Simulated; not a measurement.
# Zr2Nb: one candidate structure, part 2 of 3

Aim: relax Zr2Nb from this start, cubic Laves (C15) type (Fd-3m, No. 227), and see where it ends.

DFT PBE, scalar-relativistic, plane waves, PAW. The steps go on from the part before.

## (3) A loose first relaxation

The input, input.yaml:

```yaml
crystal:
  lattice:
    - [0.0, 3.6536912913, 3.6536912913]
    - [3.6536912913, 0.0, 3.6536912913]
    - [3.6536912913, 3.6536912913, 0.0]
  atoms:
    - { symbol: Zr, position: [0.625, 0.625, 0.625] }
    - { symbol: Zr, position: [0.125, 0.625, 0.625] }
    - { symbol: Zr, position: [0.625, 0.625, 0.125] }
    - { symbol: Zr, position: [0.625, 0.125, 0.625] }
    - { symbol: Nb, position: [0.0, 0.0, 0.0] }
    - { symbol: Nb, position: [0.25, 0.25, 0.25] }
basis:
  ecutwfc: 420
kpoints:
  mp_grid: { grid: [4, 4, 4] }
hamiltonian:
  xc: pbe
scf:
  occupations: { method: gaussian, width: 0.1 }
  lower_state_search: "off"
output:
  forces: true
  stress: true
  eigenvalues: true
relax:
  adjacent_minimum: "off"
  f_tol: 0.04
  max_steps: 70
  cell: { stress_tol: 0.4 }
```

Launch:

```bash
$ dft run input.yaml --threads 1 --pin off --max-ram 2560MiB --backend cpu --events-out ev --progress --plain --runs-dir out
```

The program printed:

```text
Warning: RAYON_NUM_THREADS=1 ignored (pool sized by the plan → 1); use --threads N
Engine: dft, x86_64-unknown-linux-gnu
Pseudopotentials: kind: paw
Pseudopotential: Zr, paw, valence charge 12, recommended cutoff 420 eV (normal), Zr.paw
Pseudopotential: Nb, paw, valence charge 13, recommended cutoff 420 eV (normal), Nb.paw
Functional definition: PBE
  parameter kappa = 0.804
  parameter beta = 0.06672455060314922
  exchange = pbe_x(kappa = kappa, mu = beta*pi^2/3)
  correlation = pbe_c(beta = beta)
Crystal: 6 atoms, lattice volume = 97.550 Å³
Basis set: ecut = 420 eV, 1917 PW (Γ), exchange–correlation on 72×72×72 points (8 copies of the dense FFT grid, shifted against one another)
Bands: 45, of which v1, the nominal top of the filled ones, is band 37 counted from 1 (36 counted from 0)
Symmetry: 48 space group operations
Space group: Fd-3m (ITA 227), of the structure as read, at distance tolerance 4.6e-5 Å
k-points: 8 of 64
Non-local potential: Zr, projectors of the file, l = 0: 3, l = 1: 2, l = 2: 2, l = 3: 2
Non-local potential: Nb, projectors of the file, l = 0: 3, l = 1: 2, l = 2: 2, l = 3: 1
PAW form: soft (Blöchl's): semilocal exchange-correlation on the pseudo side does not see the compensation charge
PAW one-centre angular grid: Zr, 590 points (default); XC on 64 Gauss nodes
PAW one-centre angular grid: Nb, 590 points (default); XC on 64 Gauss nodes
Initial density: superposition of atomic densities (neutral atoms: chi_scale 0, normalization atom), corrected by the library's trained network
Initial wavefunctions: pseudopotential atomic-orbital guess
Functional: x = pbe(κ = 0.804, μ = 0.2195149727645171), c = pbe(β = 0.06672455060314922)
SCF iter   1: F=—  HF=-25833.164878 eV  |F-HF|=—  |Δ(HF+E_count)|=         —  Δρ=1.41e-2  dr2=3.42e-1  ethr=1.77e-3  ⟨swp⟩=5.4  Hψ=1361  notcnv=0
preconditioner: auto → Resta (q_TF=auto, 2.606 Å⁻¹)  ε∞=31.6  [insulator: Δε(μ)=0.107 eV  Ē_g=3.468 eV  σ=0.100 eV  W_gap=0.54  n_scr=26 (ndim 8)  ℏωp=19.2 eV  f_vac=0.000  D(μ)=4.58/eV (n_scr^D=50)  ε∞_Penn≈31.6]
SCF iter   2: F=—  HF=-25833.138947 eV  |F-HF|=—  |Δ(HF+E_count)|=   2.59e-2  Δρ=7.83e-3  dr2=9.02e-2  ethr=4.61e-4  ⟨swp⟩=1.0  Hψ=424  notcnv=0
SCF iter   3: F=—  HF=-25833.127444 eV  |F-HF|=—  |Δ(HF+E_count)|=   1.15e-2  Δρ=1.08e-3  dr2=8.44e-4  ethr=1.22e-4  ⟨swp⟩=1.9  Hψ=415  notcnv=0
SCF iter   4: F=—  HF=-25833.127372 eV  |F-HF|=—  |Δ(HF+E_count)|=   7.26e-5  Δρ=1.78e-4  dr2=3.35e-5  ethr=1.14e-6  ⟨swp⟩=2.2  Hψ=499  notcnv=0
SCF iter   5: F=—  HF=-25833.127371 eV  |F-HF|=—  |Δ(HF+E_count)|=   1.02e-6  Δρ=3.11e-5  dr2=1.13e-6  ethr=4.53e-8  ⟨swp⟩=2.1  Hψ=483  notcnv=0  defer=3
SCF iter   6: F=-25833.127371 eV  HF=-25833.127371 eV  |F-HF|=4.03e-9  |Δ(HF+E_count)|=   3.55e-8  Δρ=4.88e-6  dr2=1.85e-8  ethr=1.35e-10  ⟨swp⟩=9.5  Hψ=1542  notcnv=0
SCF 1 converged in 6 iterations: F = -25833.127371 eV  dr2 = 1.85e-8
relax step   1: F+E_penalty+E_count = -25833.12737059 eV  Δ(F+E_penalty+E_count) = +0.000e0 eV  max|allowed force component| = 6.939e-18 eV/Å  Δτ_max = 0.0000 Å  P = +48.367 GPa  Ω = 97.550 Å³  (6 SCF iters, dr2 threshold 1.00e-7 eV, accepted)
Crystal: 6 atoms, lattice volume = 112.523 Å³
Basis set: ecut = 420 eV, 2133 PW (Γ), exchange–correlation on 72×72×72 points (8 copies of the dense FFT grid, shifted against one another)
Initial density: handed on by an earlier stage of this run
Initial wavefunctions: those handed on with the density
SCF iter   1: F=—  HF=-25836.721040 eV  |F-HF|=—  |Δ(HF+E_count)|=         —  Δρ=3.73e-2  dr2=5.90e0  ethr=3.10e-3  ⟨swp⟩=7.8  Hψ=1231  notcnv=0
preconditioner: auto → Resta (q_TF=auto, 2.544 Å⁻¹)  ε∞=36.3  [insulator: Δε(μ)=0.137 eV  Ē_g=3.003 eV  σ=0.100 eV  W_gap=0.53  n_scr=26 (ndim 8)  ℏωp=17.8 eV  f_vac=0.000  D(μ)=8.74/eV (n_scr^D=112)  ε∞_Penn≈36.3]
SCF iter   2: F=—  HF=-25836.237679 eV  |F-HF|=—  |Δ(HF+E_count)|=   4.83e-1  Δρ=1.75e-2  dr2=1.37e0  ethr=3.10e-3  ⟨swp⟩=1.6  Hψ=433  notcnv=0  defer=1
SCF iter   3: F=—  HF=-25836.087391 eV  |F-HF|=—  |Δ(HF+E_count)|=   1.50e-1  Δρ=2.64e-3  dr2=5.50e-3  ethr=1.85e-3  ⟨swp⟩=2.0  Hψ=442  notcnv=0  defer=5
SCF iter   4: F=—  HF=-25836.087542 eV  |F-HF|=—  |Δ(HF+E_count)|=   1.51e-4  Δρ=5.59e-4  dr2=2.42e-4  ethr=7.43e-6  ⟨swp⟩=2.1  Hψ=501  notcnv=0  defer=10
SCF iter   5: F=—  HF=-25836.087601 eV  |F-HF|=—  |Δ(HF+E_count)|=   5.93e-5  Δρ=9.51e-5  dr2=7.08e-6  ethr=3.28e-7  ⟨swp⟩=1.5  Hψ=368  notcnv=0  defer=10
SCF iter   6: F=-25836.087603 eV  HF=-25836.087603 eV  |F-HF|=3.16e-8  |Δ(HF+E_count)|=   1.37e-6  Δρ=1.01e-5  dr2=1.19e-7  ethr=8.11e-10  ⟨swp⟩=9.4  Hψ=1547  notcnv=0
SCF 2 converged in 6 iterations: F = -25836.087603 eV  dr2 = 1.19e-7
relax step   2: F+E_penalty+E_count = -25836.08760264 eV  Δ(F+E_penalty+E_count) = -2.960e0 eV  max|allowed force component| = 7.324e-18 eV/Å  Δτ_max = 0.0000 Å  P = +18.261 GPa  Ω = 112.523 Å³  energy of the carried Pulay correction = -4.326e-3 eV  (6 SCF iters, dr2 threshold 6.00e-7 eV, accepted)
Crystal: 6 atoms, lattice volume = 124.038 Å³
Basis set: ecut = 420 eV, 2421 PW (Γ), exchange–correlation on 72×72×72 points (8 copies of the dense FFT grid, shifted against one another)
SCF iter   1: F=—  HF=-25837.172603 eV  |F-HF|=—  |Δ(HF+E_count)|=         —  Δρ=2.47e-2  dr2=2.98e0  ethr=3.10e-3  ⟨swp⟩=8.5  Hψ=1282  notcnv=0
preconditioner: auto → Kerker (q_TF=auto, 2.503 Å⁻¹)  [metal: Δε(μ)=0.056 eV  Ē_g=2.719 eV  σ=0.100 eV  W_gap=0.30  n_scr=26 (ndim 8)  ℏωp=17.0 eV  f_vac=0.000  D(μ)=9.29/eV (n_scr^D=112)]
SCF iter   2: F=—  HF=-25836.949021 eV  |F-HF|=—  |Δ(HF+E_count)|=   2.24e-1  Δρ=1.16e-2  dr2=6.98e-1  ethr=3.10e-3  ⟨swp⟩=1.0  Hψ=424  notcnv=0
preconditioner: auto → Resta (q_TF=auto, 2.503 Å⁻¹)  ε∞=40.0  [insulator: Δε(μ)=0.111 eV  Ē_g=2.723 eV  σ=0.100 eV  W_gap=0.52  n_scr=26 (ndim 8)  ℏωp=17.0 eV  f_vac=0.000  D(μ)=7.34/eV (n_scr^D=64)  ε∞_Penn≈40.0]
SCF iter   3: F=—  HF=-25836.880352 eV  |F-HF|=—  |Δ(HF+E_count)|=   6.87e-2  Δρ=1.57e-3  dr2=2.27e-3  ethr=9.43e-4  ⟨swp⟩=2.0  Hψ=429  notcnv=0  defer=1
SCF iter   4: F=—  HF=-25836.880718 eV  |F-HF|=—  |Δ(HF+E_count)|=   3.66e-4  Δρ=3.04e-4  dr2=9.04e-5  ethr=3.07e-6  ⟨swp⟩=2.0  Hψ=474  notcnv=0  defer=4
SCF iter   5: F=—  HF=-25836.880754 eV  |F-HF|=—  |Δ(HF+E_count)|=   3.61e-5  Δρ=5.00e-5  dr2=2.65e-6  ethr=1.22e-7  ⟨swp⟩=1.2  Hψ=373  notcnv=0  defer=10
SCF iter   6: F=-25836.880754 eV  HF=-25836.880754 eV  |F-HF|=1.24e-7  |Δ(HF+E_count)|=   3.03e-7  Δρ=8.78e-6  dr2=1.83e-7  ethr=8.11e-10  ⟨swp⟩=8.6  Hψ=1366  notcnv=0
SCF 3 converged in 6 iterations: F = -25836.880754 eV  dr2 = 1.83e-7
relax step   3: F+E_penalty+E_count = -25836.88075416 eV  Δ(F+E_penalty+E_count) = -7.932e-1 eV  max|allowed force component| = 1.258e-17 eV/Å  Δτ_max = 0.0000 Å  P = +4.632 GPa  Ω = 124.038 Å³  energy of the carried Pulay correction = -7.259e-3 eV  (6 SCF iters, dr2 threshold 6.00e-7 eV, accepted)
Crystal: 6 atoms, lattice volume = 128.504 Å³
Basis set: ecut = 420 eV, 2565 PW (Γ), exchange–correlation on 72×72×72 points (8 copies of the dense FFT grid, shifted against one another)
iter 1 solved again at ethr=5.04e-4 eV; its pass at ethr=3.10e-3 eV (dr2=3.73e-1 eV) is discarded
SCF iter   1: F=—  HF=-25836.985371 eV  |F-HF|=—  |Δ(HF+E_count)|=         —  Δρ=8.60e-3  dr2=3.78e-1  ethr=5.04e-4  ⟨swp⟩=1.0  Hψ=1574  notcnv=0
preconditioner: auto → Kerker (q_TF=auto, 2.489 Å⁻¹)  [metal: Δε(μ)=0.086 eV  Ē_g=2.623 eV  σ=0.100 eV  W_gap=0.44  n_scr=26 (ndim 8)  ℏωp=16.7 eV  f_vac=0.000  D(μ)=8.58/eV (n_scr^D=88)]
SCF iter   2: F=—  HF=-25836.956609 eV  |F-HF|=—  |Δ(HF+E_count)|=   2.88e-2  Δρ=3.69e-3  dr2=7.31e-2  ethr=5.04e-4  ⟨swp⟩=1.0  Hψ=360  notcnv=0
preconditioner: auto → Resta (q_TF=auto, 2.489 Å⁻¹)  ε∞=41.4  [insulator: Δε(μ)=0.108 eV  Ē_g=2.627 eV  σ=0.100 eV  W_gap=0.53  n_scr=26 (ndim 8)  ℏωp=16.7 eV  f_vac=0.000  D(μ)=9.08/eV (n_scr^D=112)  ε∞_Penn≈41.4]
SCF iter   3: F=—  HF=-25836.950141 eV  |F-HF|=—  |Δ(HF+E_count)|=   6.47e-3  Δρ=5.80e-4  dr2=2.26e-4  ethr=9.88e-5  ⟨swp⟩=1.8  Hψ=386  notcnv=0
SCF iter   4: F=—  HF=-25836.950223 eV  |F-HF|=—  |Δ(HF+E_count)|=   8.15e-5  Δρ=1.26e-4  dr2=5.30e-5  ethr=3.06e-7  ⟨swp⟩=2.0  Hψ=659  notcnv=0
SCF iter   5: F=—  HF=-25836.950221 eV  |F-HF|=—  |Δ(HF+E_count)|=   1.47e-6  Δρ=3.02e-5  dr2=3.54e-6  ethr=7.17e-8  ⟨swp⟩=2.0  Hψ=409  notcnv=0
SCF iter   6: F=-25836.950221 eV  HF=-25836.950221 eV  |F-HF|=1.28e-7  |Δ(HF+E_count)|=   2.55e-7  Δρ=5.97e-6  dr2=1.49e-7  ethr=8.11e-10  ⟨swp⟩=5.2  Hψ=1215  notcnv=0
SCF 4 converged in 6 iterations: F = -25836.950221 eV  dr2 = 1.49e-7
relax step   4: F+E_penalty+E_count = -25836.95022102 eV  Δ(F+E_penalty+E_count) = -6.947e-2 eV  max|allowed force component| = 9.059e-18 eV/Å  Δτ_max = 0.0000 Å  P = +0.536 GPa  Ω = 128.504 Å³  energy of the carried Pulay correction = -8.318e-3 eV  (6 SCF iters, dr2 threshold 6.00e-7 eV, accepted)
Crystal: 6 atoms, lattice volume = 129.112 Å³
iter 1 solved again at ethr=8.88e-6 eV; its pass at ethr=3.10e-3 eV (dr2=6.57e-3 eV) is discarded
SCF iter   1: F=—  HF=-25836.951741 eV  |F-HF|=—  |Δ(HF+E_count)|=         —  Δρ=1.14e-3  dr2=6.72e-3  ethr=8.88e-6  ⟨swp⟩=1.0  Hψ=1205  notcnv=0
preconditioner: auto → Resta (q_TF=auto, 2.487 Å⁻¹)  ε∞=41.6  [insulator: Δε(μ)=0.116 eV  Ē_g=2.614 eV  σ=0.100 eV  W_gap=0.56  n_scr=26 (ndim 8)  ℏωp=16.7 eV  f_vac=0.000  D(μ)=9.78/eV (n_scr^D=112)  ε∞_Penn≈41.6]
SCF iter   2: F=—  HF=-25836.951227 eV  |F-HF|=—  |Δ(HF+E_count)|=   5.14e-4  Δρ=4.66e-4  dr2=1.15e-3  ethr=8.88e-6  ⟨swp⟩=1.0  Hψ=360  notcnv=0
SCF iter   3: F=—  HF=-25836.951129 eV  |F-HF|=—  |Δ(HF+E_count)|=   9.83e-5  Δρ=7.95e-5  dr2=4.26e-6  ethr=1.55e-6  ⟨swp⟩=1.9  Hψ=388  notcnv=0
SCF iter   4: F=—  HF=-25836.951146 eV  |F-HF|=—  |Δ(HF+E_count)|=   1.73e-5  Δρ=1.93e-5  dr2=1.22e-6  ethr=5.75e-9  ⟨swp⟩=2.0  Hψ=659  notcnv=0
iter 5 did not close the SCF: its close was put off for the readings that it lacked (scf_convergence_deferred on its scf_iter line)
SCF iter   5: F=-25836.951146 eV  HF=-25836.951146 eV  |F-HF|=2.57e-8  |Δ(HF+E_count)|=   8.26e-8  Δρ=4.26e-6  dr2=4.07e-8  ethr=1.65e-9  ⟨swp⟩=2.0  Hψ=426  notcnv=0
SCF iter   6: F=-25836.951146 eV  HF=-25836.951146 eV  |F-HF|=1.60e-9  |Δ(HF+E_count)|=  9.64e-10  Δρ=8.79e-7  dr2=2.28e-9  ethr=5.50e-11  ⟨swp⟩=1.1  Hψ=762  notcnv=0
SCF 5 converged in 6 iterations: F = -25836.951146 eV  dr2 = 2.28e-9
relax step   5: F+E_penalty+E_count = -25836.95114586 eV  Δ(F+E_penalty+E_count) = -9.248e-4 eV  max|allowed force component| = 7.261e-18 eV/Å  Δτ_max = 0.0000 Å  P = +0.027 GPa  Ω = 129.112 Å³  energy of the carried Pulay correction = -8.459e-3 eV  (6 SCF iters, dr2 threshold 6.00e-7 eV, accepted)
Basis set: ecut = 420 eV, 2565 PW (Γ), exchange–correlation on 80×80×80 points (8 copies of the dense FFT grid, shifted against one another)
Initial wavefunctions: pseudopotential atomic-orbital guess (no wavefunctions were taken with the density)
iter 1 solved again at ethr=1.51e-7 eV; its pass at ethr=3.10e-3 eV (dr2=1.11e-4 eV) is discarded
SCF iter   1: F=—  HF=-25836.964588 eV  |F-HF|=—  |Δ(HF+E_count)|=         —  Δρ=3.63e-4  dr2=1.91e-5  ethr=1.51e-7  ⟨swp⟩=3.1  Hψ=2448  notcnv=0
preconditioner: auto → Resta (q_TF=auto, 2.487 Å⁻¹)  ε∞=41.6  [insulator: Δε(μ)=0.120 eV  Ē_g=2.615 eV  σ=0.100 eV  W_gap=0.58  n_scr=26 (ndim 8)  ℏωp=16.7 eV  f_vac=0.000  D(μ)=10.06/eV (n_scr^D=112)  ε∞_Penn≈41.6]
SCF iter   2: F=—  HF=-25836.964653 eV  |F-HF|=—  |Δ(HF+E_count)|=   6.44e-5  Δρ=1.95e-4  dr2=5.57e-6  ethr=2.59e-8  ⟨swp⟩=1.4  Hψ=468  notcnv=0
SCF iter   3: F=—  HF=-25836.964678 eV  |F-HF|=—  |Δ(HF+E_count)|=   2.54e-5  Δρ=6.58e-6  dr2=2.32e-8  ethr=7.52e-9  ⟨swp⟩=2.0  Hψ=560  notcnv=0
iter 4 did not close the SCF: its close was put off for the readings that it lacked (scf_convergence_deferred on its scf_iter line)
SCF iter   4: F=-25836.964678 eV  HF=-25836.964678 eV  |F-HF|=1.60e-10  |Δ(HF+E_count)|=   1.60e-8  Δρ=1.08e-6  dr2=9.06e-10  ethr=3.13e-11  ⟨swp⟩=2.2  Hψ=641  notcnv=0
iter 5 did not close the SCF: its close was put off for the readings that it lacked (scf_convergence_deferred on its scf_iter line)
SCF iter   5: F=-25836.964678 eV  HF=-25836.964678 eV  |F-HF|=6.55e-11  |Δ(HF+E_count)|=  8.00e-11  Δρ=2.02e-7  dr2=9.93e-11  ethr=1.22e-12  ⟨swp⟩=3.0  Hψ=661  notcnv=0
SCF iter   6: F=-25836.964678 eV  HF=-25836.964678 eV  |F-HF|=0.00e0  |Δ(HF+E_count)|=  7.28e-12  Δρ=5.25e-8  dr2=2.84e-12  ethr=1.00e-12  ⟨swp⟩=1.6  Hψ=771  notcnv=0
SCF 6 converged in 6 iterations: F = -25836.964678 eV  dr2 = 2.84e-12
relax step   6: F+E_penalty+E_count = -25836.96467829 eV  Δ(F+E_penalty+E_count) = -1.353e-2 eV  max|allowed force component| = 8.288e-18 eV/Å  Δτ_max = 0.0000 Å  P = +0.131 GPa  Ω = 129.112 Å³  stress off target by 1.31e-1 GPa  SCF on the basis re-selected at this cell (its energy is not comparable with the rows above)  (6 SCF iters)
basis re-selected at this cell: Δ(F+E_penalty+E_count) = -1.353e-2 eV, ΔP = +0.103 GPa vs the last step (what re-selecting the basis moved, of the pressure what is left beyond the Pulay correction that the steps carried, after the strain that the cell walked since its last selection, with what the two solves' SCF thresholds leave and, on support functions, any second-order correction that the steps lacked; it is no measure of the basis error at this ecutwfc). The dense FFT grid was sized anew with the basis: this SCF ran on 40×40×40 points, the steps before it on 36×36×36, so part of this shift can come from that change (see relax.cell in the input reference). This SCF's stress stands 1.31e-1 GPa from its target on what of the cell is left free (relax.cell.stress_tol is 4.00e-1 GPa) and its largest allowed force component is 8.29e-18 eV/Å (relax.f_tol is 4.00e-2 eV/Å): within both
SCF converged after 6 iterations
Free energy (F): -25836.964678 eV
Harris-Foulkes:  -25836.964678 eV  (|F-HF|=0.00e0)
Internal energy: -25836.914366 eV  (E = F + TS)
E sigma→0 (E₀):  -25836.939522 eV
Entropy (-TS):   -0.050313 eV (-8.385 meV/atom)
Fermi energy:    14.624945 eV
--- Per-component energies (eV) ---
  E_band       = -550.874704
  E_kinetic    = 2121.715901
  E_local      = -4065.373006  (includes V_loc(G=0)·N_el)
  E_nonlocal   = 565.464982
  E_hartree    = 1276.747034
  E_xc         = -996.311486
  E_vxc        = -1187.944890  (∫ρ·V_xc dr)
  E_paw        = -17964.281145  (= ΣΔE_a)
  E_vpaw       = -538.231875  (= ΣTr[D̂ρ^β])
  E_aug_tail   = 0.000117  (compensation charges beyond the density's cutoff)
  E_ewald      = -6774.876762
  E_smearing   = -0.050313  (= −TS)
  E_closure    = -0.000000  (closes the sum)
  Σ components = -25836.964678   (vs F -25836.964678, Δ=0.00e0)
--- Forces (eV/Å), atoms counted from 1 ---
  atom   1  Zr     0.00000000    -0.00000000     0.00000000
  atom   2  Zr     0.00000000    -0.00000000     0.00000000
  atom   3  Zr     0.00000000    -0.00000000     0.00000000
  atom   4  Zr     0.00000000    -0.00000000    -0.00000000
  atom   5  Nb    -0.00000000     0.00000000     0.00000000
  atom   6  Nb     0.00000000     0.00000000    -0.00000000
  max |Σ_I F_I| component: 5.78e-18 eV/Å
--- Stress (GPa, compression-positive) ---
        0.130535       0.000000       0.000000
        0.000000       0.130535       0.000000
        0.000000       0.000000       0.130535
  P = ⅓ Tr σ = 0.1305 GPa (1.305 kbar)
--- Band table (eV; the first three rows and the last of 8) ---
  k-point 0: bands = ["-40.1357", "-40.1178", "-33.5445", "-33.1663", "-33.1663", "-33.1663", "-16.1625", "-16.1625", "-16.1625", "-16.0976", "-16.0976", "-16.0976", "-13.0715", "-11.9896", "-11.9896", "-11.9896", "-11.6545", "-11.6545", "-10.8459", "-10.8459", "-10.8459", "-10.6584", "-10.6584", "-10.6584", "9.3973", "10.8382", "12.2992", "12.2992", "12.2992", "13.0312", "13.0312", "13.0312", "14.0634", "14.0634", "14.1503", "14.1503", "14.8884", "14.8884", "14.8884", "16.0314", "16.0314", "16.0314", "16.3474", "16.3474", "18.2752"]
  k-point 1: bands = ["-40.1337", "-40.1196", "-33.5065", "-33.2077", "-33.1665", "-33.1665", "-16.1692", "-16.1692", "-16.1636", "-16.0931", "-16.0914", "-16.0914", "-12.8881", "-11.9328", "-11.9103", "-11.9103", "-11.5936", "-11.5936", "-10.9798", "-10.9798", "-10.9663", "-10.8456", "-10.6851", "-10.6851", "10.0195", "11.2978", "12.3586", "12.5420", "12.5420", "12.6146", "13.2354", "13.2354", "14.2262", "14.2262", "14.3151", "14.3151", "14.5318", "14.8291", "14.8291", "16.0116", "16.0116", "16.0462", "16.1959", "16.1959", "17.3958"]
  k-point 2: bands = ["-40.1311", "-40.1222", "-33.4531", "-33.2643", "-33.1667", "-33.1667", "-16.1751", "-16.1751", "-16.1574", "-16.0962", "-16.0860", "-16.0860", "-12.6755", "-11.8433", "-11.8433", "-11.6150", "-11.5630", "-11.3538", "-11.3538", "-11.2950", "-11.2950", "-10.8453", "-10.6970", "-10.6970", "11.2769", "11.4773", "11.6503", "12.8041", "12.8041", "12.8948", "13.6454", "13.6454", "14.0299", "14.0299", "14.5401", "14.5401", "14.6734", "14.8703", "14.8703", "15.5993", "15.6272", "15.6272", "16.1791", "16.9333", "16.9333"]
  k-point 7: bands = ["-40.1266", "-40.1266", "-33.3596", "-33.3596", "-33.1670", "-33.1670", "-16.1795", "-16.1795", "-16.1302", "-16.1302", "-16.0773", "-16.0773", "-12.2174", "-12.2174", "-11.6927", "-11.6927", "-11.4108", "-11.4108", "-11.3707", "-11.3707", "-11.0279", "-11.0279", "-10.8552", "-10.8552", "12.0304", "12.0304", "12.2954", "12.2954", "13.3743", "13.3743", "13.5135", "13.5135", "13.9918", "13.9918", "14.1389", "14.1389", "14.6605", "14.6605", "14.8353", "14.8353", "15.6549", "15.6549", "16.7653", "16.7653", "16.9202"]
--- Relaxed structure (5 steps of the walk, 5 accepted, 1 SCFs on fresh bases) ---
  F+E_penalty+E_count = -25836.96467829 eV   max|allowed force component| = 8.288e-18 eV/Å   (the final SCF, on the basis selected at the relaxed cell)
  cell:  # Å, volume = 129.1120 Å³
    - [9.45032281726104e-34, 4.0115503128613, 4.0115503128613]
    - [4.0115503128613, 2.4270690066065946e-33, 4.0115503128613]
    - [4.0115503128613, 4.0115503128613, -2.774589302287676e-34]
  atoms:
    - { symbol: Zr, position: [0.6249999999999999, 0.6249999999999999, 0.6249999999999999] }
    - { symbol: Zr, position: [0.125, 0.6249999999999999, 0.6249999999999998] }
    - { symbol: Zr, position: [0.6249999999999999, 0.6249999999999999, 0.125] }
    - { symbol: Zr, position: [0.6249999999999999, 0.125, 0.6249999999999998] }
    - { symbol: Nb, position: [1.2134478605068946e-34, -9.92842628414691e-35, 3.7763457758820546e-35] }
    - { symbol: Nb, position: [0.24999999999999997, 0.24999999999999997, 0.24999999999999997] }
```

Wall time 9.1 s (1 thread of Intel Xeon 6975P-C (Granite Rapids), shared host); peak memory 0.45 GiB.

The steps of the relaxation:

| step | energy from step 1 (eV/cell) | largest force component (eV/Å) | pressure (GPa) | volume (Å³) |
| --- | --- | --- | --- | --- |
| 1 | 0.0000 | 0.0000 | 48.37 | 97.55 |
| 2 | -2.9602 | 0.0000 | 18.26 | 112.52 |
| 3 | -3.7534 | 0.0000 | 4.63 | 124.04 |
| 4 | -3.8229 | 0.0000 | 0.54 | 128.50 |
| 5 | -3.8238 | 0.0000 | 0.03 | 129.11 |
| 6 | -3.8373 | 0.0000 | 0.13 | 129.11 |

Step 1 is the start. Step 6 repeats the geometry before it on a plane-wave basis chosen anew for that cell, so its energy need not be comparable with the rows above.

Lengths and angles in the start's conventional setting:

|  | before | after | change |
| --- | --- | --- | --- |
| a (Å) | 7.307 | 8.023 | +9.8 % |
| b (Å) | 7.307 | 8.023 | +9.8 % |
| c (Å) | 7.307 | 8.023 | +9.8 % |
| volume (Å³/atom) | 16.26 | 21.52 | +32.4 % |
| shortest distance (Å) | 2.584 | 2.837 | +9.8 % |
| space group (0.01 Å) | Fd-3m | Fd-3m | same |

The run keeps the 48 symmetry operations of the start, so it could not have lowered the symmetry.

(Continued in part 3 of 3.)
